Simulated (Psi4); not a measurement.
# SiHF3 (SMILES F[SiH](F)F) at wB97M-V/cc-pVDZ (sweep point 7)

What is the vertical electron affinity of SiHF3 at wB97M-V/cc-pVDZ (sweep point 7)? 

The results are computed with Psi4 1.11.

4 further runs of the same task are left out: 4 set aside as unsound or not needed.

**1. Starting point**

SiHF3: 5 atoms, total charge 0, spin state singlet. SMILES: `F[SiH](F)F`. Geometry: relaxed at PBE0-D4/def2-TZVP.

Bond lengths: F1–Si2 1.573 Å, Si2–F3 1.573 Å, Si2–F4 1.573 Å, Si2–H5 1.461 Å. Angles: F1–Si2–F3 108.3°, F1–Si2–F4 108.3°, F3–Si2–F4 108.3°, F1–Si2–H5 110.7°, F3–Si2–H5 110.7°, F4–Si2–H5 110.7°.

**2. A single-point energy at wB97M-V/cc-pVDZ (sweep point 7)**

Contents of job.inp:

```
memory 1.6 GB

molecule geom {
  0 1
  F     -0.447100    -0.082200     1.491300
  Si     0.040700     0.001700    -0.001800
  F     -0.597100     1.281400    -0.657200
  F     -0.495900    -1.263300    -0.767200
  H      1.499400     0.062400    -0.065100
  symmetry c1
}

set {
  puream true
  scf_type pk
  dft_radial_points 150
  dft_spherical_points 974
}

energy_value, wavefunction = energy("wb97m-v/cc-pVDZ", return_wfn=True)
```

Launch:

```console
$ psi4 -n 1 job.inp job.out
```

job.out:

```text
[...]
  Running in c1 symmetry.
[...]
  Nuclear repulsion =  188.407850402666924
[...]
  Multiplicity = 1
[...]
  Nalpha       = 21
  Nbeta        = 21
[...]
    Number of basis functions: 65
[...]
   @RKS iter   1:  -589.61174123954902   -5.78780e-01   8.10009e-03 ADIIS/DIIS
[...]
   @RKS iter   7:  -589.70630154167259   -6.88908e-09   2.52248e-07 DIIS
[...]
    Orbital Energies [Eh]
    ---------------------
    Doubly Occupied:
       1A    -66.551987     2A    -24.938477     3A    -24.938476
       4A    -24.938441     5A     -5.570502     6A     -3.885964
       7A     -3.885962     8A     -3.882010     9A     -1.375323
      10A     -1.345861    11A     -1.345826    12A     -0.719480
      13A     -0.632946    14A     -0.632936    15A     -0.623754
      16A     -0.577691    17A     -0.577686    18A     -0.552134
      19A     -0.552113    20A     -0.534731    21A     -0.490741
[...]
  @RKS Final Energy:  -589.70630154167259
   => Energetics <=
    Nuclear Repulsion Energy =            188.4078504026669236
    One-Electron Energy =               -1194.3750176724747689
    Two-Electron Energy =                 455.6086008194260444
    DFT Exchange-Correlation Energy =     -39.5232803315538987
    Empirical Dispersion Energy =           0.0000000000000000
    VV10 Nonlocal Energy =                  0.1755452402632274
    Total Energy =                       -589.7063015416725875
[...]
 Multipole Moments:
 ------------------------------------------------------------------------------------
     Multipole            Electronic (a.u.)      Nuclear  (a.u.)        Total (a.u.)
 ------------------------------------------------------------------------------------
 L = 1.  Multiply by 2.5417464519 to convert [e a0] to [Debye]
 Dipole X            :         -1.7607950            2.2804039            0.5196089
 Dipole Y            :         -0.0732812            0.0949100            0.0216288
 Dipole Z            :          0.0763068           -0.0990473           -0.0227405
 Magnitude           :                                                    0.5205558
[...]
```

It took 39 s on 1 thread of AMD EPYC 9R45 (Zen 5), shared host; peak memory 1.2 GiB.

**3. The doublet anion, same level**

Contents of calc.dat:

```
memory 1600 mb

molecule mol {
  -1 2
  F     -0.447100    -0.082200     1.491300
  Si     0.040700     0.001700    -0.001800
  F     -0.597100     1.281400    -0.657200
  F     -0.495900    -1.263300    -0.767200
  H      1.499400     0.062400    -0.065100
  symmetry c1
}

set reference uks
set puream true
set scf_type pk
set dft_radial_points 150
set dft_spherical_points 974
set maxiter 150

e = energy('wb97m-v/cc-pVDZ')
```

Launch:

```console
$ psi4 calc.dat calc.out -n 1
```

calc.out:

```text
[...]
  Running in c1 symmetry.
[...]
  Nuclear repulsion =  188.407850402666924
[...]
  Multiplicity = 2
[...]
  Nalpha       = 22
  Nbeta        = 21
[...]
    Number of basis functions: 65
[...]
   @UKS iter   1:  -589.41448099137642   -3.81520e-01   9.72977e-03 DIIS/ADIIS
[...]
   @UKS iter  10:  -589.55472535699550   -1.03947e-07   4.09019e-07 DIIS
[...]
   @S^2 Observed:                7.517147057E-01
[...]
    Orbital Energies [Eh]
    ---------------------
    Alpha Occupied:
       1A    -66.245688     2A    -24.670313     3A    -24.670257
       4A    -24.669761     5A     -5.269472     6A     -3.583967
       7A     -3.583960     8A     -3.579920     9A     -1.112089
      10A     -1.085332    11A     -1.084990    12A     -0.463158
      13A     -0.378419    14A     -0.378260    15A     -0.365696
      16A     -0.322331    17A     -0.322172    18A     -0.297800
      19A     -0.297514    20A     -0.277750    21A     -0.240553
      22A      0.163144
    Alpha Virtual:
      23A      0.357950    24A      0.357969    25A      0.418076
[...]
  @UKS Final Energy:  -589.55472535699550
   => Energetics <=
    Nuclear Repulsion Energy =            188.4078504026669236
    One-Electron Energy =               -1205.5659669501555982
    Two-Electron Energy =                 467.1182163646357708
    DFT Exchange-Correlation Energy =     -39.6924623901391698
    Empirical Dispersion Energy =           0.0000000000000000
    VV10 Nonlocal Energy =                  0.1776372159966959
    Total Energy =                       -589.5547253569955046
[...]
 Multipole Moments:
 ------------------------------------------------------------------------------------
     Multipole            Electronic (a.u.)      Nuclear  (a.u.)        Total (a.u.)
 ------------------------------------------------------------------------------------
 L = 1.  Multiply by 2.5417464519 to convert [e a0] to [Debye]
 Dipole X            :         -2.4397746            2.2804039           -0.1593707
 Dipole Y            :         -0.1020205            0.0949100           -0.0071106
 Dipole Z            :          0.0972504           -0.0990473           -0.0017970
 Magnitude           :                                                    0.1595394
[...]
```

Run time: 66 s. Hardware: 1 thread of AMD EPYC 9R45 (Zen 5), shared host; peak memory 1.2 GiB.

**4. What came out**

Level: wB97M-V/cc-pVDZ (sweep point 7).

```
                                         quantity          value
                      singlet SiHF3: total energy  -589.70630 Eh
                     singlet SiHF3: dipole moment         1.32 D
                       singlet SiHF3: HOMO energy      -13.35 eV
                       singlet SiHF3: LUMO energy        3.60 eV
                     singlet SiHF3: HOMO–LUMO gap       16.96 eV
                      doublet anion: total energy  -589.55473 Eh
doublet anion: HOMO energy (highest over α and β)        4.44 eV
 doublet anion: LUMO energy (lowest over α and β)        9.74 eV
                              doublet anion: ⟨S²⟩          0.752
vertical electron affinity (to the doublet anion)      -4.125 eV
```

The anion lies 4.12 eV (398 kJ/mol) above the neutral: the electron isn't bound at this level, and such a value depends on the basis. Without diffuse functions anions come out too high. The HOMO (doublet anion) lies at positive energy, 4.44 eV; only total energies tell whether the electron is bound.
